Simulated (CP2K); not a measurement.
# GFN1-xTB run of BBrCl2 (bromodichloroborane)

What is the vertical ionisation energy of BBrCl2 (bromodichloroborane) at GFN1-xTB? 

Program for the calculation: CP2K 2026.2.

11 further runs of the same task are left out: 7 that didn't finish, 4 set aside as unsound or not needed.

## (1) The structure to begin with

BBrCl2: 4 atoms, total charge 0, spin state singlet. As SMILES, `ClB(Cl)Br`. Geometry: relaxed at PBE0-D4/def2-TZVP.

Bond lengths: Cl1–B2 1.735 Å, B2–Cl3 1.735 Å, B2–Br4 1.901 Å. Angles: Cl1–B2–Cl3 120.1°, Cl1–B2–Br4 119.9°, Cl3–B2–Br4 119.9°.

## (2) A single-point energy at GFN1-xTB

File calc.inp:

```
&FORCE_EVAL
 METHOD QUICKSTEP
 &DFT
  CHARGE 0
  MULTIPLICITY 1
  &QS
   METHOD XTB
   EPS_DEFAULT 1.0E-10
   &XTB
    GFN_TYPE 1
    CHECK_ATOMIC_CHARGES F
   &END XTB
  &END QS
  ! no periodic images
  &POISSON
   PERIODIC NONE
   POISSON_SOLVER ANALYTIC
  &END POISSON
  ! SCF settings
  &SCF
   SCF_GUESS ATOMIC
   EPS_SCF 1.0E-07
   MAX_SCF 80
   ADDED_MOS 8
   &DIAGONALIZATION
    ALGORITHM STANDARD
   &END DIAGONALIZATION
   &MIXING
    METHOD DIRECT_P_MIXING
    ALPHA 0.4
   &END MIXING
   &SMEAR ON
    METHOD FERMI_DIRAC
    ELECTRONIC_TEMPERATURE [K] 300
   &END SMEAR
  &END SCF
  &PRINT
   &MOMENTS
    PERIODIC F
    REFERENCE COM
    MAX_MOMENT 1
   &END MOMENTS
   &MO ON
    ENERGIES T
    OCCUPATION_NUMBERS T
    NDIGITS 6
    &EACH
     QS_SCF 0
    &END EACH
    ADD_LAST NUMERIC
   &END MO
   &HIRSHFELD OFF
   &END HIRSHFELD
  &END PRINT
 &END DFT
 ! structure
 &SUBSYS
  &CELL
   ABC [angstrom] 17.6 18.7 18.7
   PERIODIC NONE
  &END CELL
  &COORD
   UNIT bohr
   Cl     1.1000096     1.2585576     2.8549982
   B      0.0702978    -0.0719986     0.0417629
   Cl     0.8396053    -3.1732281    -0.6908839
   Br    -1.9050329     1.8729076    -2.2442387
  &END COORD
  &TOPOLOGY
   &CENTER_COORDINATES
   &END CENTER_COORDINATES
  &END TOPOLOGY
 &END SUBSYS
&END FORCE_EVAL
&GLOBAL
 PROJECT calc
 RUN_TYPE ENERGY
 PRINT_LEVEL MEDIUM
&END GLOBAL
```

Command:

```sh
$ OMP_NUM_THREADS=1 cp2k.psmp -i calc.inp -o calc.out
```

The program printed, cut to the lines that bear on the results:

```text
CP2K| version string:                                       CP2K version 2026.2
[...]
 GLOBAL| Method name                                                        CP2K
[...]
 GLOBAL| Run type                                                         ENERGY
[...]
                             - Atoms:                                          4
[...]
                             - Spherical basis functions:                     31
[...]
 Number of electrons:                                                         24
[...]
     1 P_Mix/Diag. 0.40E+00    0.0     1.13650155       -13.8215916589 -1.38E+01
[...]
    12 DIIS/Diag.  0.81E-07    0.0     0.00000006       -13.8895067184 -1.28E-13
  *** SCF run converged in    12 steps ***
[...]
  Fermi energy:                                                -0.31156593178516
[...]
 TB_DIPOLE| Moment [Debye]         -0.23878494       0.23532319      -0.27548216
 TB_DIPOLE| Derivative [a.u.]       0.00000000       0.00000000       0.00000000
[...]
 ENERGY| Total FORCE_EVAL ( QS ) energy [hartree]            -13.889506718413129
[...]
```

Run time: 0.34 s. Hardware: 1 thread of Arm Neoverse V1, shared host.

## (3) The doublet cation

File run.inp:

```
&GLOBAL
 PROJECT run
 RUN_TYPE ENERGY
 PRINT_LEVEL MEDIUM
&END
&FORCE_EVAL
 METHOD QS
 &DFT
  CHARGE 1
  MULTIPLICITY 2
  LSD T
  &QS
   METHOD XTB
   EPS_DEFAULT 1.0E-10
   &XTB
    GFN_TYPE 1
    CHECK_ATOMIC_CHARGES F
   &END
  &END
  &POISSON
   PERIODIC NONE
   POISSON_SOLVER ANALYTIC
  &END
  &SCF
   SCF_GUESS ATOMIC
   EPS_SCF 1.0E-07
   MAX_SCF 40
   &OT
    MINIMIZER CG
    PRECONDITIONER FULL_SINGLE_INVERSE
   &END
   &OUTER_SCF
    EPS_SCF 1.0E-07
    MAX_SCF 10
   &END
  &END
  &PRINT
   &MOMENTS
    PERIODIC F
    REFERENCE COM
    MAX_MOMENT 1
   &END
   &MO_CUBES
    NLUMO 3
    NHOMO -1
    WRITE_CUBE F
   &END
   &HIRSHFELD OFF
   &END
  &END
 &END
 &SUBSYS
  &CELL
   ABC 17.6 18.7 18.7
   PERIODIC NONE
  &END
  &COORD
   UNIT bohr
   Cl     1.1000096     1.2585576     2.8549982
   B      0.0702978    -0.0719986     0.0417629
   Cl     0.8396053    -3.1732281    -0.6908839
   Br    -1.9050329     1.8729076    -2.2442387
  &END
  &TOPOLOGY
   &CENTER_COORDINATES
   &END
  &END
 &END
&END
```

Command:

```sh
$ OMP_NUM_THREADS=1 cp2k.psmp run.inp > run.out
```

The program printed, cut to the lines that bear on the results:

```text
CP2K| version string:                                       CP2K version 2026.2
[...]
 GLOBAL| Method name                                                        CP2K
[...]
 GLOBAL| Run type                                                         ENERGY
[...]
                             - Atoms:                                          4
[...]
                             - Spherical basis functions:                     31
[...]
 Number of electrons:                                                         12
[...]
     1 OT CG       0.80E-01    0.0     0.04690547       -13.2566856997 -1.33E+01
[...]
    22 OT CG       0.20E+00    0.0     0.00000006       -13.3171701644 -9.93E-13
  *** SCF run converged in    22 steps ***
[...]
 TB_DIPOLE| Moment [Debye]          2.24869359      -2.21408594       2.60216294
 TB_DIPOLE| Derivative [a.u.]       0.00000000       0.00000000       0.00000000
[...]
 ENERGY| Total FORCE_EVAL ( QS ) energy [hartree]            -13.317170164377021
[...]
```

Run time: 0.85 s. Hardware: 1 thread of Arm Neoverse V1, shared host.

## (4) Outcome

At GFN1-xTB:

| quantity | value |
| --- | --- |
| singlet BBrCl2: total energy | -13.88951 Eh |
| singlet BBrCl2: dipole moment (from atomic charges alone) | 0.43 D |
| singlet BBrCl2: HOMO energy | -12.38 eV |
| singlet BBrCl2: LUMO energy | -7.58 eV |
| singlet BBrCl2: HOMO–LUMO gap | 4.79 eV |
| singlet BBrCl2: dispersion energy | -4.67 kJ/mol |
| doublet cation: total energy | -13.31717 Eh |
| doublet cation: HOMO energy (highest over α and β) | -18.59 eV |
| doublet cation: dispersion energy | -4.67 kJ/mol |
| vertical ionisation energy (to the doublet cation) | 15.574 eV |

Removing an electron at fixed nuclei costs 15.57 eV (359 kcal/mol). xTB total energies overstate such differences by several eV unless an empirical shift is taken off; none is applied here. The dipole (singlet BBrCl2) comes from point charges on the atoms alone, without atomic dipoles, so it is partial.
